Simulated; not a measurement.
## Molecular dynamics of Rb₈Li₇O₈

The input (input.yaml):

```yaml
accuracy: low
crystal:
  lattice:
    - [6.593775, 0.0, 0.0]
    - [0.0, 7.075069, 0.0]
    - [0.0, 0.0, 8.949103]
  atoms:
    - { symbol: Rb, position: [0.9970906, 0.125, 0.821197] }
    - { symbol: Rb, position: [0.0029094, 0.375, 0.178803] }
    - { symbol: Rb, position: [0.4970906, 0.125, 0.678803] }
    - { symbol: Rb, position: [0.5029094, 0.375, 0.321197] }
    - { symbol: Li, position: [0.8971659, 0.375, 0.4969815] }
    - { symbol: Li, position: [0.6028341, 0.125, 0.9969815] }
    - { symbol: Li, position: [0.3971659, 0.375, 0.0030185] }
    - { symbol: O, position: [0.8128007, 0.125, 0.4524863] }
    - { symbol: O, position: [0.6871993, 0.375, 0.9524863] }
    - { symbol: O, position: [0.3128007, 0.125, 0.0475137] }
    - { symbol: O, position: [0.1871993, 0.375, 0.5475137] }
    - { symbol: Rb, position: [0.9970906, 0.625, 0.821197] }
    - { symbol: Rb, position: [0.0029094, 0.875, 0.178803] }
    - { symbol: Rb, position: [0.4970906, 0.625, 0.678803] }
    - { symbol: Rb, position: [0.5029094, 0.875, 0.321197] }
    - { symbol: Li, position: [0.8971659, 0.875, 0.4969815] }
    - { symbol: Li, position: [0.6028341, 0.625, 0.9969815] }
    - { symbol: Li, position: [0.3971659, 0.875, 0.0030185] }
    - { symbol: Li, position: [0.1028341, 0.625, 0.5030185] }
    - { symbol: O, position: [0.8128007, 0.625, 0.4524863] }
    - { symbol: O, position: [0.6871993, 0.875, 0.9524863] }
    - { symbol: O, position: [0.3128007, 0.625, 0.0475137] }
    - { symbol: O, position: [0.1871993, 0.875, 0.5475137] }
basis:
  ecutwfc: 420.0
kpoints:
  mp_grid: { grid: [2, 1, 1] }
hamiltonian:
  xc: lda
scf:
  occupations: { method: fermi_dirac, width: 0.05 }
  lower_state_search: "off"
md:
  timestep: 1
  n_steps: 220
  ensemble: npt_langevin
  temperature: 500.0
  initial_velocities: maxwell_boltzmann
  seed: 632378
  friction: 0.01
  pressure: 0.0
  fix_cell: [shape]
```

Command:

```bash
$ dft run input.yaml --threads 1 --pin off --max-ram 3072MiB --backend cpu --events-out ev --progress --plain --runs-dir out
```

It starts from an unrelaxed structure (largest force component 0.99 eV/Å).

Output, in part (step lines):

```
md step     0: t =     0.00 fs  T =   478.3 K  F+E_penalty+E_count = -31230.45267176 eV  E_kin = 1.421860 eV  conserved = -31229.29080777 eV  P_inst = -3.6302 GPa  V = 417.4883 Å³  selection 1  (14 SCF iters)
md step     1: t =     1.00 fs  T =   498.4 K  F+E_penalty+E_count = -31230.47710337 eV  E_kin = 1.481823 eV  conserved = -31229.29092429 eV  P_inst = -3.5888 GPa  V = 417.4527 Å³  selection 1  (11 SCF iters)
md step     2: t =     2.00 fs  T =   517.5 K  F+E_penalty+E_count = -31230.49823732 eV  E_kin = 1.538545 eV  conserved = -31229.29100091 eV  P_inst = -3.5287 GPa  V = 417.2717 Å³  selection 1  (11 SCF iters)
md step     3: t =     3.00 fs  T =   553.8 K  F+E_penalty+E_count = -31230.51658948 eV  E_kin = 1.646554 eV  conserved = -31229.29114453 eV  P_inst = -3.4361 GPa  V = 416.9416 Å³  selection 1  (11 SCF iters)
md step     4: t =     4.00 fs  T =   563.0 K  F+E_penalty+E_count = -31230.52985482 eV  E_kin = 1.673757 eV  conserved = -31229.29119438 eV  P_inst = -3.3527 GPa  V = 416.5534 Å³  selection 1  (11 SCF iters)
md step     5: t =     5.00 fs  T =   566.6 K  F+E_penalty+E_count = -31230.53555525 eV  E_kin = 1.684638 eV  conserved = -31229.29110076 eV  P_inst = -3.2654 GPa  V = 416.1196 Å³  selection 1  (8 SCF iters)
md step     6: t =     6.00 fs  T =   537.2 K  F+E_penalty+E_count = -31230.53509023 eV  E_kin = 1.597138 eV  conserved = -31229.29089387 eV  P_inst = -3.2000 GPa  V = 415.6440 Å³  selection 1  (8 SCF iters)
md step     7: t =     7.00 fs  T =   533.2 K  F+E_penalty+E_count = -31230.53241529 eV  E_kin = 1.585268 eV  conserved = -31229.29085983 eV  P_inst = -3.1106 GPa  V = 415.1339 Å³  selection 1  (8 SCF iters)
[... lines left out ...]
```

The steps, from the saved trajectory:

| time (fs) | T (K) | potential energy less start (eV) | conserved less start (meV/atom) | P (GPa) | volume (Å³) |
| --- | --- | --- | --- | --- | --- |
| 0.0 | 478 | 0.000 | 0.00 | -3.6 | 417.5 |
| 7.0 | 533 | -0.080 | 0.00 | -3.1 | 415.1 |
| 14.0 | 450 | -0.062 | 0.01 | -2.3 | 408.6 |
| 21.0 | 537 | -0.200 | -0.02 | -1.0 | 398.2 |
| 28.0 | 475 | -0.214 | -0.02 | 0.5 | 386.0 |
| 35.0 | 392 | 0.044 | 0.03 | 2.2 | 374.2 |
| 42.0 | 422 | 0.038 | 0.01 | 3.1 | 366.6 |
| 49.0 | 412 | -0.010 | 0.01 | 3.3 | 363.5 |
| 56.0 | 454 | 0.038 | 0.02 | 3.0 | 364.5 |
| 63.0 | 371 | 0.088 | 0.03 | 2.2 | 369.3 |
| 70.0 | 383 | 0.004 | 0.01 | 1.0 | 377.1 |
| 77.0 | 392 | 0.027 | 0.02 | -0.1 | 385.5 |
| 84.0 | 395 | 0.063 | 0.02 | -0.8 | 392.3 |
| 91.0 | 403 | 0.154 | 0.01 | -1.2 | 397.7 |
| 98.0 | 337 | 0.352 | 0.03 | -1.3 | 401.3 |
| 105.0 | 392 | 0.475 | 0.02 | -1.1 | 403.3 |
| 112.0 | 420 | 0.430 | 0.01 | -1.1 | 403.8 |
| 119.0 | 421 | 0.406 | 0.03 | -0.9 | 401.3 |
| 126.0 | 423 | 0.168 | 0.02 | -0.7 | 396.5 |
| 133.0 | 407 | 0.046 | 0.01 | -0.3 | 391.9 |
| 140.0 | 356 | -0.008 | 0.03 | -0.3 | 389.9 |
| 147.0 | 414 | -0.134 | 0.01 | -0.5 | 389.8 |
| 154.0 | 454 | -0.090 | 0.02 | -0.3 | 388.7 |
| 161.0 | 436 | 0.028 | 0.02 | 0.1 | 386.9 |
| 168.0 | 439 | -0.028 | 0.01 | 0.3 | 386.6 |
| 175.0 | 513 | -0.195 | 0.00 | 0.1 | 388.4 |
| 182.0 | 529 | -0.229 | 0.01 | 0.2 | 388.2 |
| 189.0 | 457 | -0.155 | 0.01 | 0.3 | 388.0 |
| 196.0 | 446 | -0.032 | 0.02 | 0.7 | 386.5 |
| 203.0 | 527 | -0.017 | 0.01 | 0.8 | 385.7 |
| 210.0 | 549 | 0.000 | -0.02 | 0.4 | 387.1 |
| 217.0 | 461 | 0.184 | 0.01 | 0.0 | 390.4 |

The run went to its last step. The conserved energy stayed within 0.035 meV per atom of its start (net change 0.0027 meV per atom), so the integration is sound. A run of 0.22 ps of so small a system gives no equilibrium averages. Limits of this set-up: coarse k mesh, odd electron count without spin, low accuracy level. The cell's volume went from 417 to 392 Å³.

Mean squared displacements from the first frame to the last, about the centre of mass, the cell's change included: Rb 0.08 Å², Li 0.06 Å², O 0.14 Å².

Last frame:

```xyz
23
Lattice="6.4576 0.0000 0.0000 0.0000 6.9290 0.0000 0.0000 0.0000 8.7643" Properties=species:S:1:pos:R:3
Rb 6.752 0.759 6.829
Rb -0.212 2.890 1.278
Rb 3.378 1.074 5.908
Rb 3.252 2.722 3.023
Li 6.037 2.571 4.170
Li 4.087 0.930 8.537
Li 2.609 2.545 -0.251
O 5.075 0.988 3.738
O 4.525 2.722 8.239
O 2.106 0.889 0.045
O 1.392 2.643 5.284
Rb 6.365 4.415 7.136
Rb 0.259 6.269 1.337
Rb 3.266 4.459 6.012
Rb 3.379 6.073 2.954
Li 6.070 6.284 4.303
Li 3.994 4.331 8.510
Li 2.615 6.030 -0.431
Li 0.811 4.256 4.520
O 5.540 4.387 3.884
O 4.586 5.959 7.935
O 2.283 4.320 0.402
O 1.380 5.850 5.036
```

Time of the run: 16 min on 1 thread of Arm Neoverse V1, on a shared host, peak memory 0.63 GiB.
